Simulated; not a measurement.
# Fe: a trial structure relaxed

Where does Fe go from the start given, iodine type (Cmce, No. 64)?

Computed with an electronic-structure code (DFT PBEsol, scalar-relativistic, plane waves, PAW, unless a step's input says otherwise).

## Step 1: The starting structure

Symmetry: Cmce, No. 64, orthorhombic system. The conventional cell has a = 4.799 Å, b = 3.172 Å, c = 6.470 Å, α = 90.00°, β = 90.00°, γ = 90.00°. Fe (site symmetry m) is surrounded by 1 Fe at 1.79 Å.

As a file:

```xyz
4
Lattice="2.3996 -1.5860 0.0000 2.3996 1.5860 0.0000 0.0000 0.0000 6.4695" Properties=species:S:1:pos:R:3 pbc="T T T"
Fe    2.3996   -1.1102    0.7569
Fe    2.3996   -0.4758    3.9917
Fe    2.3996    1.1102    5.7126
Fe    2.3996    0.4758    2.4778
```

## Step 2: Quick check of gap, pressure and forces

input.yaml

```yaml
crystal:
  lattice:
    - [2.3996124479, -1.5859602602, 0.0]
    - [2.3996124479, 1.5859602602, 0.0]
    - [0.0, 0.0, 6.469527151]
  atoms:
    - { symbol: Fe, position: [0.85, 0.15, 0.117], spin: 4.0 }
    - { symbol: Fe, position: [0.65, 0.35, 0.617], spin: 4.0 }
    - { symbol: Fe, position: [0.15, 0.85, 0.883], spin: 4.0 }
    - { symbol: Fe, position: [0.35, 0.65, 0.383], spin: 4.0 }
basis:
  ecutwfc: 420
kpoints:
  mp_grid: { grid: [6, 6, 4] }
hamiltonian:
  xc: pbesol
scf:
  occupations: { method: gaussian, width: 0.1 }
  lower_state_search: "off"
output:
  forces: true
  stress: true
  eigenvalues: true
  populations: true
magnetization:
  spin_polarized: true
```

The log of the run, cut to the lines that bear on the results:

```text
[...]
SCF converged after 12 iterations
Magnetization: 6.9231 μB (35.4616 up, 28.5384 down)
Absolute magnetization: 7.0593 μB (∫|ρ↑−ρ↓|, with the PAW one-centre terms)
Spin contamination: 0.0653 ħ² per cell (⟨S²⟩ above its minimum at these occupations)
Per-site moments (μB) at R_I (Å): [(1.5265147194442268, 0.7375907874466581), (1.5265147194442277, 0.7375907874466582), (1.5265147194442268, 0.7375907874466581), (1.5265147194442277, 0.7375907874466582)]
Free energy (F): -17790.205887 eV
[...]
E sigma→0 (E₀):  -17790.189102 eV
Entropy (-TS):   -0.033570 eV (-8.393 meV/atom)
Fermi energy:    17.020883 eV
[...]
--- Forces (eV/Å), atoms counted from 1 ---
  atom   1  Fe    -0.00000000     3.67526149     4.39574180
  atom   2  Fe    -0.00000000    -3.67526149     4.39574180
  atom   3  Fe     0.00000000    -3.67526149    -4.39574180
  atom   4  Fe     0.00000000     3.67526149    -4.39574180
[...]
--- Stress (GPa, compression-positive) ---
      -38.324033       0.000000      -0.000000
        0.000000       9.990190       0.000000
       -0.000000       0.000000      50.711743
  P = ⅓ Tr σ = 7.4593 GPa (74.593 kbar)
--- Band table (eV; the first three rows and the last of 78) ---
[...]
--- Löwdin populations: 4 sites ---
  site symbol       q [e]    m [muB]
     0     Fe     15.8020     1.7503
     1     Fe     15.8020     1.7503
     2     Fe     15.8020     1.7503
     3     Fe     15.8020     1.7503
  spilling = 0.012373 (of n_electrons = 64.000000)
```

Wall time 5.7 s (1 thread of an x86-64 CPU, shared host); peak memory 0.51 GiB.

Per atom:

```tsv
atom	moment in the atom's sphere (μB)	Löwdin electrons
Fe1	1.53	15.80
Fe2	1.53	15.80
Fe3	1.53	15.80
Fe4	1.53	15.80
```

The Löwdin counts miss 0.79 of the 64 electrons, which the atomic orbitals do not span, so they are no charges.

The probe gives pressure 7.5 GPa, largest force 5.73 eV/Å, gap on this mesh none (metal). Stress or forces are large, so a loose relaxation on a coarse mesh comes first.

## Step 3: Rough relaxation on the coarse mesh

input.yaml

```yaml
crystal:
  lattice:
    - [2.3996124479, -1.5859602602, 0.0]
    - [2.3996124479, 1.5859602602, 0.0]
    - [0.0, 0.0, 6.469527151]
  atoms:
    - { symbol: Fe, position: [0.85, 0.15, 0.117], spin: 1.68 }
    - { symbol: Fe, position: [0.65, 0.35, 0.617], spin: 1.68 }
    - { symbol: Fe, position: [0.15, 0.85, 0.883], spin: 1.68 }
    - { symbol: Fe, position: [0.35, 0.65, 0.383], spin: 1.68 }
basis:
  ecutwfc: 420
kpoints:
  mp_grid: { grid: [6, 6, 4] }
hamiltonian:
  xc: pbesol
scf:
  occupations: { method: gaussian, width: 0.1 }
  lower_state_search: "off"
output:
  forces: true
  stress: true
  eigenvalues: true
  populations: true
magnetization:
  spin_polarized: true
relax:
  adjacent_minimum: "off"
  f_tol: 0.04
  max_steps: 70
  cell: { stress_tol: 0.4 }
```

The log of the run:

```text
Warning: RAYON_NUM_THREADS=1 ignored (pool sized by the plan → 1); use --threads N
Engine: dft, x86_64-unknown-linux-gnu
Pseudopotentials: kind: paw
Pseudopotential: Fe, paw, valence charge 16, recommended cutoff 420 eV (normal), Fe.paw
Functional definition: PBEsol
  exchange = pbesol_x
  correlation = pbesol_c
Crystal: 4 atoms, lattice volume = 49.242 Å³
Basis set: ecut = 420 eV, 945 PW (Γ), exchange–correlation on 40×40×90 points (8 copies of the dense FFT grid, shifted against one another)
Bands: 43, of which v1, the nominal top of the filled ones, is band 32 counted from 1 (31 counted from 0)
Symmetry: 8 space group operations
Space group: Cmce (ITA 64), of the structure as read, at distance tolerance 3.7e-5 Å
Magnetic group: BNS 64.469 (UNI 567), of the structure as read, at distance tolerance 3.7e-5 Å
k-points: 39 of 144
Non-local potential: Fe, projectors of the file, l = 0: 3, l = 1: 2, l = 2: 3, l = 3: 1
PAW form: soft (Blöchl's): semilocal exchange-correlation on the pseudo side does not see the compensation charge
PAW frozen core: Fe, regenerated for the run's functional, and the local potential with it (the file was generated under x = pbe(κ = 0.804, μ = 0.2195149727645171), c = pbe(β = 0.06672455060314922))
PAW one-centre angular grid: Fe, 590 points (default); XC on 64 Gauss nodes
Initial density: superposition of atomic densities (chi_scale 0.1, normalization cell)
Starting moments: Σ|m| = 6.72 μB on 4 of 4 sites
Initial wavefunctions: pseudopotential atomic-orbital guess
Functional: x = pbesol(κ = 0.804, μ = 0.12345679012345678), c = pbesol(β = 0.046)
iter 1 solved again at ethr=1.18e-3 eV; its pass at ethr=3.10e-3 eV (dr2=7.55e-1 eV) is discarded
SCF iter   1: F=—  HF=-17790.357175 eV  |F-HF|=—  |Δ(HF+E_count)|=         —  Δρ=3.88e-2 (↑3.88e-2 ↓3.32e-2)  dr2=7.75e-1  dr2_m=2.67e-1  M=5.847 μB ∫|m|=5.858 μB  β_m=0.30  ethr=1.18e-3  ⟨swp⟩=1.1  Hψ=14584  notcnv=0
preconditioner: auto → Kerker (q_TF=auto, 2.850 Å⁻¹)  [metal: Δε(μ)=0.002 eV  Ē_g=6.444 eV  σ=0.100 eV  W_gap=0.01  n_scr=22 (ndim 8)  ℏωp=29.9 eV  f_vac=0.000  D(μ)=10.43/eV (n_scr^D=194)]
spin=Collinear: Kerker preconditioning applied to the charge; magnetization (m = ρ↑ − ρ↓) channel mixes plain (no charge-response kernel on spin).
SCF iter   2: F=—  HF=-17790.276010 eV  |F-HF|=—  |Δ(HF+E_count)|=   8.12e-2  Δρ=2.62e-2 (↑2.62e-2 ↓2.62e-2)  dr2=4.63e-1  dr2_m=1.40e-1  M=5.899 μB ∫|m|=5.925 μB  β_m=0.30  ethr=1.18e-3  ⟨swp⟩=2.0  Hψ=4099  notcnv=0
SCF iter   3: F=—  HF=-17790.105188 eV  |F-HF|=—  |Δ(HF+E_count)|=   1.71e-1  Δρ=1.71e-2 (↑1.48e-2 ↓1.71e-2)  dr2=3.15e-2  dr2_m=9.61e-2  M=6.144 μB ∫|m|=6.186 μB  β_m=1.00  ethr=7.24e-4  ⟨swp⟩=2.2  Hψ=5459  notcnv=0
SCF iter   4: F=—  HF=-17790.135630 eV  |F-HF|=—  |Δ(HF+E_count)|=   3.04e-2  Δρ=3.57e-3 (↑3.32e-3 ↓3.57e-3)  dr2=7.13e-3  dr2_m=3.52e-3  M=6.128 μB ∫|m|=6.228 μB  β_m=1.00  ethr=4.92e-5  ⟨swp⟩=2.0  Hψ=6757  notcnv=0  defer=50
SCF iter   5: F=—  HF=-17790.156170 eV  |F-HF|=—  |Δ(HF+E_count)|=   2.05e-2  Δρ=2.12e-3 (↑2.12e-3 ↓1.24e-3)  dr2=1.14e-3  dr2_m=8.20e-4  M=6.146 μB ∫|m|=6.262 μB  β_m=0.30  ethr=1.11e-5  ⟨swp⟩=2.1  Hψ=4978  notcnv=0  defer=54
Mixer restart at iter 5: flushing history
spin-set hold released at iteration 5 (site moments contracting): the magnetisation degrees of freedom join the quasi-Newton model from the next iteration; the mixer history was flushed
SCF iter   6: F=—  HF=-17790.174706 eV  |F-HF|=—  |Δ(HF+E_count)|=   1.85e-2  Δρ=3.21e-3 (↑3.21e-3 ↓2.34e-3)  dr2=8.20e-4  dr2_m=3.22e-3  M=6.201 μB ∫|m|=6.319 μB  β_m=0.58  ethr=1.78e-6  ⟨swp⟩=2.2  Hψ=5537  notcnv=0  defer=54
SCF iter   7: F=—  HF=-17790.198024 eV  |F-HF|=—  |Δ(HF+E_count)|=   2.33e-2  Δρ=4.85e-3 (↑4.37e-3 ↓4.85e-3)  dr2=3.72e-4  dr2_m=9.35e-3  M=6.407 μB ∫|m|=6.532 μB  β_m=0.50  ethr=1.28e-6  ⟨swp⟩=2.1  Hψ=5771  notcnv=0  defer=55
SCF iter   8: F=—  HF=-17790.203040 eV  |F-HF|=—  |Δ(HF+E_count)|=   5.02e-3  Δρ=6.24e-3 (↑6.24e-3 ↓2.46e-3)  dr2=5.16e-3  dr2_m=7.95e-3  M=6.610 μB ∫|m|=6.738 μB  β_m=0.31  ethr=5.81e-7  ⟨swp⟩=2.4  Hψ=6210  notcnv=0  defer=55
SCF iter   9: F=—  HF=-17790.204542 eV  |F-HF|=—  |Δ(HF+E_count)|=   1.50e-3  Δρ=1.57e-3 (↑1.53e-3 ↓1.57e-3)  dr2=4.30e-5  dr2_m=1.05e-3  M=6.760 μB ∫|m|=6.891 μB  β_m=0.61  ethr=5.81e-7  ⟨swp⟩=2.5  Hψ=6527  notcnv=0  defer=56
SCF iter  10: F=—  HF=-17790.205789 eV  |F-HF|=—  |Δ(HF+E_count)|=   1.25e-3  Δρ=8.02e-4 (↑5.78e-4 ↓8.02e-4)  dr2=8.15e-5  dr2_m=1.78e-4  M=6.949 μB ∫|m|=7.086 μB  β_m=0.80  ethr=6.71e-8  ⟨swp⟩=3.1  Hψ=6748  notcnv=0  defer=57
SCF iter  11: F=—  HF=-17790.205856 eV  |F-HF|=—  |Δ(HF+E_count)|=   6.65e-5  Δρ=5.14e-4 (↑5.14e-4 ↓3.61e-4)  dr2=1.99e-5  dr2_m=7.80e-5  M=6.894 μB ∫|m|=7.029 μB  β_m=0.73  ethr=6.71e-8  ⟨swp⟩=2.1  Hψ=5757  notcnv=0  defer=57
SCF iter  12: F=—  HF=-17790.205875 eV  |F-HF|=—  |Δ(HF+E_count)|=   1.96e-5  Δρ=2.74e-4 (↑2.74e-4 ↓2.16e-4)  dr2=3.41e-6  dr2_m=2.54e-5  M=6.905 μB ∫|m|=7.041 μB  β_m=0.87  ethr=3.11e-8  ⟨swp⟩=1.7  Hψ=4269  notcnv=0  defer=57
SCF iter  13: F=—  HF=-17790.205887 eV  |F-HF|=—  |Δ(HF+E_count)|=   1.22e-5  Δρ=2.08e-5 (↑1.04e-5 ↓2.08e-5)  dr2=2.24e-7  dr2_m=5.19e-8  M=6.922 μB ∫|m|=7.058 μB  β_m=0.93  ethr=5.33e-9  ⟨swp⟩=2.3  Hψ=5800  notcnv=0  defer=57
iter 14 did not close the SCF: its close was put off until two iterations running show no level that it waits for move by more than its bar (scf_convergence_deferred on its scf_iter line)
SCF iter  14: F=-17790.205887 eV  HF=-17790.205887 eV  |F-HF|=6.27e-9  |Δ(HF+E_count)|=   1.42e-8  Δρ=9.46e-6 (↑9.46e-6 ↓6.68e-6)  dr2=1.39e-8  dr2_m=2.47e-8  M=6.924 μB ∫|m|=7.059 μB  β_m=0.97  ethr=1.56e-10  ⟨swp⟩=8.3  Hψ=13805  notcnv=0
iter 15 did not close the SCF: its close was put off until two iterations running show no level that it waits for move by more than its bar (scf_convergence_deferred on its scf_iter line)
SCF iter  15: F=-17790.205887 eV  HF=-17790.205887 eV  |F-HF|=1.62e-9  |Δ(HF+E_count)|=   8.16e-9  Δρ=1.99e-6 (↑1.99e-6 ↓1.13e-6)  dr2=2.24e-9  dr2_m=2.32e-10  M=6.923 μB ∫|m|=7.059 μB  β_m=0.98  ethr=2.17e-11  ⟨swp⟩=1.8  Hψ=10265  notcnv=0
SCF iter  16: F=-17790.205887 eV  HF=-17790.205887 eV  |F-HF|=2.44e-10  |Δ(HF+E_count)|=  4.58e-10  Δρ=5.36e-7 (↑4.10e-7 ↓5.36e-7)  dr2=2.15e-10  dr2_m=4.55e-12  M=6.923 μB ∫|m|=7.059 μB  ethr=3.50e-12  ⟨swp⟩=1.5  Hψ=7775  notcnv=0
SCF 1 converged in 16 iterations: F = -17790.205887 eV  dr2 = 2.15e-10
relax step   1: F+E_penalty+E_count = -17790.20588746 eV  Δ(F+E_penalty+E_count) = +0.000e0 eV  max|allowed force component| = 4.396e0 eV/Å  Δτ_max = 0.0000 Å  P = +7.460 GPa  Ω = 49.242 Å³  (16 SCF iters, dr2 threshold 1.00e-7 eV, accepted)
[... from here on, the SCF cycles and remarks between the steps are left out ...]
relax step   2: F+E_penalty+E_count = -17791.99844841 eV  Δ(F+E_penalty+E_count) = -1.793e0 eV  max|allowed force component| = 3.164e0 eV/Å  Δτ_max = 0.0606 Å  P = +5.528 GPa  Ω = 47.526 Å³  energy of the carried Pulay correction = +2.474e-3 eV  (12 SCF iters, dr2 threshold 4.00e-7 eV, accepted)
relax step   3: F+E_penalty+E_count = -17794.08611668 eV  Δ(F+E_penalty+E_count) = -2.088e0 eV  max|allowed force component| = 1.582e0 eV/Å  Δτ_max = 0.1159 Å  P = -1.404 GPa  Ω = 46.549 Å³  energy of the carried Pulay correction = +3.922e-3 eV  (8 SCF iters, dr2 threshold 4.00e-7 eV, accepted)
relax step   4: F+E_penalty+E_count = -17794.82217666 eV  Δ(F+E_penalty+E_count) = -7.361e-1 eV  max|allowed force component| = 6.063e-1 eV/Å  Δτ_max = 0.0905 Å  P = +1.316 GPa  Ω = 44.432 Å³  energy of the carried Pulay correction = +7.165e-3 eV  (8 SCF iters, dr2 threshold 4.00e-7 eV, accepted)
relax step   5: F+E_penalty+E_count = -17795.09053005 eV  Δ(F+E_penalty+E_count) = -2.684e-1 eV  max|allowed force component| = 3.212e-1 eV/Å  Δτ_max = 0.0589 Å  P = +2.691 GPa  Ω = 43.461 Å³  energy of the carried Pulay correction = +8.702e-3 eV  (8 SCF iters, dr2 threshold 4.00e-7 eV, accepted)
relax step   6: F+E_penalty+E_count = -17795.25734496 eV  Δ(F+E_penalty+E_count) = -1.668e-1 eV  max|allowed force component| = 4.170e-1 eV/Å  Δτ_max = 0.0236 Å  P = +0.537 GPa  Ω = 43.321 Å³  energy of the carried Pulay correction = +8.926e-3 eV  (6 SCF iters, dr2 threshold 4.00e-7 eV, accepted)
relax step   7: F+E_penalty+E_count = -17795.31631155 eV  Δ(F+E_penalty+E_count) = -5.897e-2 eV  max|allowed force component| = 1.970e-1 eV/Å  Δτ_max = 0.0076 Å  P = -2.425 GPa  Ω = 43.292 Å³  energy of the carried Pulay correction = +8.973e-3 eV  (7 SCF iters, dr2 threshold 4.00e-7 eV, accepted)
relax step   8: F+E_penalty+E_count = -17795.33074920 eV  Δ(F+E_penalty+E_count) = -1.444e-2 eV  max|allowed force component| = 1.328e-2 eV/Å  Δτ_max = 0.0238 Å  P = +2.655 GPa  Ω = 42.659 Å³  energy of the carried Pulay correction = +9.995e-3 eV  (7 SCF iters, dr2 threshold 4.00e-7 eV, accepted)
relax step   9: F+E_penalty+E_count = -17795.33414707 eV  Δ(F+E_penalty+E_count) = -3.398e-3 eV  max|allowed force component| = 5.528e-3 eV/Å  Δτ_max = 0.0010 Å  P = -0.177 GPa  Ω = 43.025 Å³  energy of the carried Pulay correction = +9.402e-3 eV  (6 SCF iters, dr2 threshold 4.00e-7 eV, accepted)
relax step  10: F+E_penalty+E_count = -17795.33453531 eV  Δ(F+E_penalty+E_count) = -3.882e-4 eV  max|allowed force component| = 1.327e-4 eV/Å  Δτ_max = 0.0010 Å  P = -0.014 GPa  Ω = 43.036 Å³  energy of the carried Pulay correction = +9.384e-3 eV  (4 SCF iters, dr2 threshold 4.00e-7 eV, accepted)
relax step  11: F+E_penalty+E_count = -17795.43140170 eV  Δ(F+E_penalty+E_count) = -9.687e-2 eV  max|allowed force component| = 1.774e-4 eV/Å  Δτ_max = 0.0000 Å  P = +3.103 GPa  Ω = 43.036 Å³  stress off target by 9.28e0 GPa  SCF on the basis re-selected at this cell (its energy is not comparable with the rows above)  (7 SCF iters)
relax step  12: F+E_penalty+E_count = -17795.46649845 eV  Δ(F+E_penalty+E_count) = -3.510e-2 eV  max|allowed force component| = 5.543e-5 eV/Å  Δτ_max = 0.0000 Å  P = +0.975 GPa  Ω = 43.360 Å³  energy of the carried Pulay correction = -2.382e-4 eV  (5 SCF iters, dr2 threshold 4.00e-7 eV, accepted)
relax step  13: F+E_penalty+E_count = -17795.46911935 eV  Δ(F+E_penalty+E_count) = -2.621e-3 eV  max|allowed force component| = 3.951e-4 eV/Å  Δτ_max = 0.0000 Å  P = +0.058 GPa  Ω = 43.524 Å³  energy of the carried Pulay correction = -3.571e-4 eV  (5 SCF iters, dr2 threshold 4.00e-7 eV, accepted)
relax step  14: F+E_penalty+E_count = -17795.46984709 eV  Δ(F+E_penalty+E_count) = -7.277e-4 eV  max|allowed force component| = 4.032e-4 eV/Å  Δτ_max = 0.0000 Å  P = +0.106 GPa  Ω = 43.524 Å³  stress off target by 1.14e-1 GPa  SCF on the basis re-selected at this cell (its energy is not comparable with the rows above)  (6 SCF iters)
basis re-selected at this cell: Δ(F+E_penalty+E_count) = -7.277e-4 eV, ΔP = +0.048 GPa vs the last step (what re-selecting the basis moved, of the pressure what is left beyond the Pulay correction that the steps carried, after the strain that the cell walked since its last selection, with what the two solves' SCF thresholds leave and, on support functions, any second-order correction that the steps lacked; it is no measure of the basis error at this ecutwfc). This SCF's stress stands 1.14e-1 GPa from its target on what of the cell is left free (relax.cell.stress_tol is 4.00e-1 GPa) and its largest allowed force component is 4.03e-4 eV/Å (relax.f_tol is 4.00e-2 eV/Å): within both
SCF converged after 6 iterations
Magnetization: 8.7753 μB (36.3876 up, 27.6124 down)
Absolute magnetization: 9.0733 μB (∫|ρ↑−ρ↓|, with the PAW one-centre terms)
Spin contamination: 0.1051 ħ² per cell (⟨S²⟩ above its minimum at these occupations)
Per-site moments (μB) at R_I (Å): [(2.212100207138143, 0.997314232472543), (2.2121002071381435, 0.997314232472543), (2.212100207138143, 0.997314232472543), (2.212100207138143, 0.997314232472543)]
Free energy (F): -17795.469847 eV
Harris-Foulkes:  -17795.469847 eV  (|F-HF|=1.19e-9)
Internal energy: -17795.458996 eV  (E = F + TS)
E sigma→0 (E₀):  -17795.464421 eV
Entropy (-TS):   -0.010851 eV (-2.713 meV/atom)
Fermi energy:    19.440180 eV
--- Per-component energies (eV) ---
  E_band       = -790.658624
  E_kinetic    = 1408.589995
  E_local      = -8045.232399  (includes V_loc(G=0)·N_el)
  E_nonlocal   = 877.496673
  E_hartree    = 3382.969578
  E_xc         = -470.598455
  E_vxc        = -608.559768  (∫ρ·V_xc dr)
  E_paw        = -5339.235082  (= ΣΔE_a)
  E_vpaw       = -1188.891265  (= ΣTr[D̂ρ^β])
  E_aug_tail   = 0.003266  (compensation charges beyond the density's cutoff)
  E_ewald      = -9610.169378
  E_core_change = 0.716807  (= ΣΔE_core)
  E_smearing   = -0.010851  (= −TS)
  E_closure    = 0.000000  (closes the sum)
  Σ components = -17795.469847   (vs F -17795.469847, Δ=0.00e0)
--- Forces (eV/Å), atoms counted from 1 ---
  atom   1  Fe    -0.00000000     0.00010584     0.00040324
  atom   2  Fe    -0.00000000    -0.00010584     0.00040324
  atom   3  Fe     0.00000000    -0.00010584    -0.00040324
  atom   4  Fe     0.00000000     0.00010584    -0.00040324
  max |Σ_I F_I| component: 2.71e-20 eV/Å
--- Stress (GPa, compression-positive) ---
        0.113946       0.000000       0.000000
        0.000000       0.109520       0.000000
        0.000000       0.000000       0.094700
  P = ⅓ Tr σ = 0.1061 GPa (1.061 kbar)
--- Band table (eV; the first three rows and the last of 78) ---
  k-point 0 ↑: bands = ["-68.4293", "-68.3810", "-68.3809", "-68.3325", "-34.8019", "-34.5617", "-34.5617", "-34.4706", "-34.3908", "-34.3908", "-34.3151", "-34.3138", "-34.3132", "-34.3132", "-34.3127", "-34.3104", "10.4992", "12.8319", "12.8320", "14.1517", "15.8332", "16.3914", "16.3915", "16.8035", "16.8037", "16.9605", "16.9952", "16.9989", "18.1536", "18.1536", "18.3172", "18.3175", "18.3484", "18.3799", "18.3970", "18.4425", "18.4425", "18.5633", "19.6822", "19.9075", "27.0246", "35.3994", "35.3999"]
[... 3 lines left out ...]
--- Relaxed structure (12 steps of the walk, 12 accepted, 2 SCFs on fresh bases) ---
  F+E_penalty+E_count = -17795.46984709 eV   max|allowed force component| = 4.032e-4 eV/Å   (the final SCF, on the basis selected at the relaxed cell)
  cell:  # Å, volume = 43.5242 Å³
    - [1.977815661294195, -1.3905648794046013, -6.299727341823305e-18]
    - [1.977815661294195, 1.3905648794046013, -6.299727341823308e-18]
    - [-1.6984516444516053e-17, -6.118902734115959e-33, 7.912687367562596]
  atoms:
    - { symbol: Fe, position: [0.7500078162103473, 0.2499921837896527, 0.12499775866998267] }
    - { symbol: Fe, position: [0.7499921837896528, 0.2500078162103471, 0.6249977586699828] }
    - { symbol: Fe, position: [0.2499921837896527, 0.7500078162103473, 0.8750022413300175] }
    - { symbol: Fe, position: [0.2500078162103471, 0.7499921837896528, 0.37500224133001747] }
--- Löwdin populations: 4 sites ---
  site symbol       q [e]    m [muB]
     0     Fe     15.7916     2.2450
     1     Fe     15.7916     2.2450
     2     Fe     15.7916     2.2450
     3     Fe     15.7916     2.2450
  spilling = 0.013022 (of n_electrons = 64.000000)
```

Wall time 59 s (1 thread of an x86-64 CPU, shared host); peak memory 0.52 GiB.

Step by step:

| step | E - E(step 1) (eV/cell) | largest force component (eV/Å) | pressure (GPa) | volume (Å³) |
| --- | --- | --- | --- | --- |
| 1 | 0.0000 | 4.3958 | 7.46 | 49.24 |
| 2 | -1.7926 | 3.1639 | 5.53 | 47.53 |
| 3 | -3.8802 | 1.5817 | -1.40 | 46.55 |
| 4 | -4.6163 | 0.6063 | 1.32 | 44.43 |
| 5 | -4.8846 | 0.3212 | 2.69 | 43.46 |
| 6 | -5.0515 | 0.4170 | 0.54 | 43.32 |
| 7 | -5.1104 | 0.1970 | -2.43 | 43.29 |
| 8 | -5.1249 | 0.0133 | 2.66 | 42.66 |
| 9 | -5.1283 | 0.0055 | -0.18 | 43.02 |
| 10 | -5.1286 | 0.0001 | -0.01 | 43.04 |
| 11 | -5.2255 | 0.0002 | 3.10 | 43.04 |
| 12 | -5.2606 | 0.0001 | 0.98 | 43.36 |
| 13 | -5.2632 | 0.0004 | 0.06 | 43.52 |
| 14 | -5.2640 | 0.0004 | 0.11 | 43.52 |

Step 1 is the start. Steps 11, 14 each repeat the geometry before them on a plane-wave basis chosen anew, so the energy can jump there without any move.

Lengths and angles in the start's conventional setting:

|  | before | after | change |
| --- | --- | --- | --- |
| a (Å) | 4.799 | 3.956 | -17.6 % |
| b (Å) | 3.172 | 2.781 | -12.3 % |
| c (Å) | 6.470 | 7.913 | +22.3 % |
| volume (Å³/atom) | 12.31 | 10.88 | -11.6 % |
| shortest distance (Å) | 1.788 | 2.418 | +35.2 % |
| space group (0.01 Å) | Cmce | I4/mmm | changed |

Site by site:

```tsv
atom	moment in the atom's sphere (μB)	Löwdin electrons
Fe1	2.21	15.79
Fe2	2.21	15.79
Fe3	2.21	15.79
Fe4	2.21	15.79
```

The Löwdin counts miss 0.83 of the 64 electrons, which the atomic orbitals do not span, so they are no charges.

(Continued in part 2 of 2.)
